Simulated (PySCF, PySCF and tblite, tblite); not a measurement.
# C₆H₉NS: a path driven as rotation about a bond, and NMR exchange

Aim: the barrier and rate of rotation about a bond in C₆H₉NS (`CC(=S)N(C)C1=CC1`), and what it does to NMR lines.

Computed with tblite 0.8.0 (tight binding) and PySCF 2.14.0 (DFT, with response routines of our own); each step states its level. Atoms count from 0 throughout.

### Step 1. The starting structure

17 atoms, charge 0, multiplicity 1; geometry from: force field or distance geometry start.

Bonds of the start (Å): C0–C1 1.53, C0–H10 1.08, C0–H8 1.10, C0–H9 1.09, C1–N3 1.40, C1–S2 1.70, C4–H11 1.10, C4–H12 1.10, C4–H13 1.10, C5–C6 1.29, C5–C7 1.41, C6–C7 1.45, C6–H14 1.05, C7–H15 1.07, C7–H16 1.08, N3–C4 1.46, N3–C5 1.35.

### Step 2. GFN2-xTB relaxation, start minimum

The job: settings as JSON, then the geometry in Å.

```
{"job": {"xc": "GFN2-xTB", "basis": "xTB", "kind": "relax"}, "charge": 0, "multiplicity": 1}
C      2.020800    -0.961400    -0.139900
C      1.462700     0.420200     0.213200
S      2.595900     1.604800     0.652700
N      0.075300     0.605200     0.169300
C     -0.518100     1.896700     0.522400
C     -0.792600    -0.366600    -0.166500
C     -1.033100    -1.577400    -0.538800
C     -2.154300    -0.679100    -0.349000
H      1.615400    -1.713700     0.548500
H      1.727100    -1.212400    -1.161800
H      3.101300    -1.005600    -0.076900
H     -1.612600     1.878900     0.434800
H     -0.256100     2.163200     1.553800
H     -0.126000     2.660000    -0.171700
H     -0.709400    -2.546100    -0.793700
H     -2.640800    -0.319500    -1.237100
H     -2.762400    -0.835000     0.530700
```

The run is started by

```
$ OMP_NUM_THREADS=1 python ens_run.py task.json out
```

The driver reads the study from task.json and runs its stages one after another.

Output:

```text
step      E/eV     max force
  0    -639.61014    3.956
  1    -639.77644    3.882
  2    -639.93974    1.474
  3    -639.98690    0.463
  4    -640.01669    0.409
  5    -640.04791    0.503
  6    -640.06110    0.289
  7    -640.06831    0.165
  8    -640.07138    0.167
  9    -640.07501    0.173
 10    -640.07779    0.108
 11    -640.07981    0.105
 12    -640.08104    0.106
 13    -640.08203    0.091
 14    -640.08296    0.069
 15    -640.08374    0.086
 16    -640.08421    0.074
 17    -640.08448    0.040
 18    -640.08466    0.027
 19    -640.08478    0.023
 20    -640.08488    0.025
 21    -640.08497    0.020
 22    -640.08505    0.021
 23    -640.08512    0.024
 24    -640.08518    0.022
 25    -640.08523    0.014
 26    -640.08528    0.014
 27    -640.08531    0.013
 28    -640.08533    0.012
 29    -640.08535    0.009
 30    -640.08537    0.009
 31    -640.08538    0.010
 32    -640.08539    0.009
 33    -640.08540    0.006
 34    -640.08540    0.006
 35    -640.08541    0.004
 36    -640.08541    0.004
 37    -640.08541    0.002
```

Gain 0.475 eV; displacement 0.07 Å root mean square.

### Step 3. Relaxed scan, rotation

The job: settings as JSON, then the geometry in Å.

```
{"job": {"xc": "GFN2-xTB", "basis": "xTB", "coordinate": [["t", [6, 5, 3, 1], 0.25], ["t", [6, 5, 3, 4], 0.25], ["t", [7, 5, 3, 1], 0.25], ["t", [7, 5, 3, 4], 0.25]], "kind": "drive"}, "charge": 0, "multiplicity": 1}
C      1.988365    -0.929141    -0.133080
C      1.460976     0.419324     0.223218
S      2.450591     1.656741     0.653655
N      0.114078     0.593015     0.179591
C     -0.449073     1.884205     0.517305
C     -0.731360    -0.401418    -0.169393
C     -1.008523    -1.622764    -0.545786
C     -2.183581    -0.698171    -0.355626
H      1.581673    -1.685414     0.538547
H      1.696950    -1.194644    -1.149423
H      3.071757    -0.924204    -0.057583
H     -1.531283     1.837076     0.425661
H     -0.172196     2.154456     1.538073
H     -0.050676     2.649197    -0.151785
H     -0.713496    -2.604820    -0.812962
H     -2.706284    -0.306645    -1.223257
H     -2.824913    -0.814763     0.512935
```

Output:

```text
point  coordinate     E/eV
  0    104.500     -640.06321
  1    119.300     -640.00576
  2    134.100     -639.92271
  3    149.200     -639.83306
  4    164.400     -639.75973
  5    179.900     -639.72988
  6    195.400     -639.75636
  7    210.600     -639.82577
  8    225.600     -639.90778
  9    240.400     -639.97834
 10    255.100     -640.02180
 11    269.900     -640.03516
```

The highest point is number 5, 7.7 kcal/mol above the first.

### Step 4. Nudged elastic band, leg 1

The job, as its differences from that of step 3:

```diff
@@ -1,2 +1,2 @@
-{"job": {"xc": "GFN2-xTB", "basis": "xTB", "coordinate": [["t", [6, 5, 3, 1], 0.25], ["t", [6, 5, 3, 4], 0.25], ["t", [7, 5, 3, 1], 0.25], ["t", [7, 5, 3, 4], 0.25]], "kind": "drive"}, "charge": 0, "multiplicity": 1}
+{"job": {"xc": "GFN2-xTB", "basis": "xTB", "kind": "neb"}, "charge": 0, "multiplicity": 1}
 C      1.988365    -0.929141    -0.133080
```

Output:

```text
image   E - E0 / eV
  0       0.0000
  1       0.0883
  2       0.2676
  3       0.3553
  4       0.2520
  5       0.0955
  6       0.0485
```

The highest point is number 3, 8.2 kcal/mol above the first.

### Step 5. Saddle search, leg 1

The job: settings as JSON, then the geometry in Å.

```
{"job": {"xc": "GFN2-xTB", "basis": "xTB", "kind": "saddle"}, "charge": 0, "multiplicity": 1}
C      1.876185    -0.760064    -0.589519
C      1.417223     0.496298     0.077746
S      2.449503     1.722807     0.435447
N      0.107913     0.579151     0.387506
C     -0.421261     1.771344     1.017715
C     -0.790154    -0.418320     0.068397
C     -1.467223    -1.485983     0.361292
C     -1.745284    -0.890426    -0.999548
H      1.739821    -1.612938     0.076116
H      1.303917    -0.945340    -1.498898
H      2.929805    -0.671888    -0.838199
H     -1.506221     1.709910     1.056053
H     -0.020968     1.867828     2.029315
H     -0.115249     2.652584     0.450031
H     -1.718862    -2.279742     1.020200
H     -1.366235    -1.380462    -1.889337
H     -2.672909    -0.354760    -1.164316
```

Output:

```text
step      E/eV     max force
  0    -639.73006   0.0271
  1    -639.73023   0.1387
  2    -639.73061   0.0300
  3    -639.73092   0.0334
  4    -639.73116   0.0256
  5    -639.73107   0.0781
  6    -639.73131   0.0095
  7    -639.73141   0.0269
  8    -639.73137   0.0037
lowest wavenumbers (cm-1): -109.0 48.3 91.8 129.1 132.4 166.5
```

Point group C1; 1 imaginary mode, 109i cm⁻¹, carried by C7, C6, H14, H16. Steps downhill from it reached both ends.

### Step 6. Saddle search, other pyramid

The job: settings as JSON, then the geometry in Å.

```
{"job": {"xc": "GFN2-xTB", "basis": "xTB", "kind": "saddle"}, "charge": 0, "multiplicity": 1}
C     -1.722161     1.840501     1.359700
C     -0.266890     1.694802     1.051219
S      0.836346     2.835976     1.471917
N      0.108373     0.575692     0.399698
C      1.505719     0.336962     0.100496
C     -0.789090    -0.419177     0.073223
C     -1.460321    -1.493300     0.354975
C     -1.742201    -0.884591    -0.999094
H     -2.310172     1.825762     0.441667
H     -2.061173     1.019020     1.991646
H     -1.889934     2.780468     1.877423
H      1.611515    -0.635220    -0.375118
H      1.878168     1.118127    -0.565624
H      2.094475     0.369554     1.020173
H     -1.707861    -2.293033     1.008214
H     -1.359719    -1.367064    -1.891257
H     -2.672413    -0.352109    -1.160544
```

Output:

```text
step      E/eV     max force
  0    -639.72332   0.1881
  1    -639.73044   0.1165
  2    -639.73113   0.0525
  3    -639.72952   0.1684
  4    -639.73125   0.0467
  5    -639.73144   0.0118
  6    -639.73128   0.0879
  7    -639.73152   0.0198
  8    -639.73159   0.0233
  9    -639.73163   0.0145
 10    -639.73165   0.0051
 11    -639.73166   0.0059
 12    -639.73166   0.0014
lowest wavenumbers (cm-1): -108.4 44.3 87.1 129.1 132.7 166.3
```

Point group C1; 1 imaginary mode, 108i cm⁻¹, carried by C7, C6, H14, H15. Steps downhill from it reached both ends.

### Step 7. Shieldings, start: BHandHLYP/pcSseg-1

The job: settings as JSON, then the geometry in Å.

```
{"job": {"kind": "nmr", "xc": "BHandHLYP", "basis": "pcSseg-1", "pop": false}, "charge": 0, "multiplicity": 1}
C      1.988365    -0.929141    -0.133080
C      1.460976     0.419324     0.223218
S      2.450591     1.656741     0.653655
N      0.114078     0.593015     0.179591
C     -0.449073     1.884205     0.517305
C     -0.731360    -0.401418    -0.169393
C     -1.008523    -1.622764    -0.545786
C     -2.183581    -0.698171    -0.355626
H      1.581673    -1.685414     0.538547
H      1.696950    -1.194644    -1.149423
H      3.071757    -0.924204    -0.057583
H     -1.531283     1.837076     0.425661
H     -0.172196     2.154456     1.538073
H     -0.050676     2.649197    -0.151785
H     -0.713496    -2.604820    -0.812962
H     -2.706284    -0.306645    -1.223257
H     -2.824913    -0.814763     0.512935
```

Output:

```text
coarse grid: 14784 points
cycle   1  E = -686.5230605396  dE =  1.712e+00  |g| = 5.420e-01  |ddm| = 3.772e+00
cycle   2  E = -686.4467163169  dE =  7.634e-02  |g| = 8.193e-01  |ddm| = 1.491e+00
cycle   3  E = -686.6120370738  dE = -1.653e-01  |g| = 7.078e-02  |ddm| = 9.125e-01
cycle   4  E = -686.6132018736  dE = -1.165e-03  |g| = 3.685e-02  |ddm| = 1.150e-01
cycle   5  E = -686.6135427850  dE = -3.409e-04  |g| = 8.578e-03  |ddm| = 4.370e-02
cycle   6  E = -686.6135588784  dE = -1.609e-05  |g| = 3.119e-03  |ddm| = 1.091e-02
cycle   7  E = -686.6135617593  dE = -2.881e-06  |g| = 8.494e-04  |ddm| = 4.388e-03
final grid: 138336 points
cycle   8  E = -686.6553432999  dE = -2.293e-05  |g| = 3.413e-03  |ddm| = 1.959e-02
cycle   9  E = -686.6553436101  dE = -3.103e-07  |g| = 3.216e-03  |ddm| = 7.003e-03
cycle  10  E = -686.6553462680  dE = -2.658e-06  |g| = 6.894e-04  |ddm| = 4.061e-03
cycle  11  E = -686.6553463836  dE = -1.156e-07  |g| = 2.033e-04  |ddm| = 9.189e-04
cycle  12  E = -686.6553463933  dE = -9.759e-09  |g| = 8.816e-05  |ddm| = 2.599e-04
cycle  13  E = -686.6553463953  dE = -1.994e-09  |g| = 1.991e-05  |ddm| = 1.070e-04
cycle  14  E = -686.6553463955  dE = -1.442e-10  |g| = 8.512e-06  |ddm| = 3.841e-05
converged SCF energy = -686.6553463955

GIAO shielding tensors (ppm)
atom      isotropic    diamagn.    paramagn.     s11        s22        s33       span
  0 C      151.351     249.064     -97.713    130.611    141.431    182.009     51.397
  1 C      -40.478     254.253    -294.731   -215.349    -22.484    116.399    331.748
  2 S       12.696    1057.167   -1044.471   -518.289    -20.271    576.649   1094.938
  3 N       92.241     334.413    -242.172    -61.731    153.372    185.083    246.814
  4 C      141.270     243.373    -102.102    122.121    131.115    170.574     48.453
  5 C       56.228     253.402    -197.174    -87.979    119.036    137.626    225.605
  6 C       99.248     256.962    -157.714     -5.546    134.124    169.166    174.712
  7 C      175.555     251.751     -76.196    141.153    151.004    234.508     93.355
  8 H       29.225      31.143      -1.918     24.608     29.769     33.298      8.690
  9 H       29.224      31.154      -1.930     24.593     29.787     33.291      8.698
 10 H       28.650      28.998      -0.348     23.298     29.653     32.999      9.701
 11 H       28.234      30.223      -1.990     22.774     29.050     32.877     10.103
 12 H       28.046      29.251      -1.205     23.623     26.605     33.909     10.287
 13 H       28.038      29.252      -1.214     23.602     26.624     33.888     10.286
 14 H       26.072      33.164      -7.092     22.832     24.049     31.336      8.505
 15 H       30.226      30.794      -0.568     25.030     26.899     38.749     13.719
 16 H       30.227      30.796      -0.569     25.027     26.901     38.752     13.725
```

Run time: 24 s. Hardware: 1 thread of Arm Neoverse V2, shared host; peak memory 0.9 GiB.

This run: HOMO -7.18 eV, LUMO -0.35 eV; dipole 3.13 D.

(Continued in part 2 of 2.)
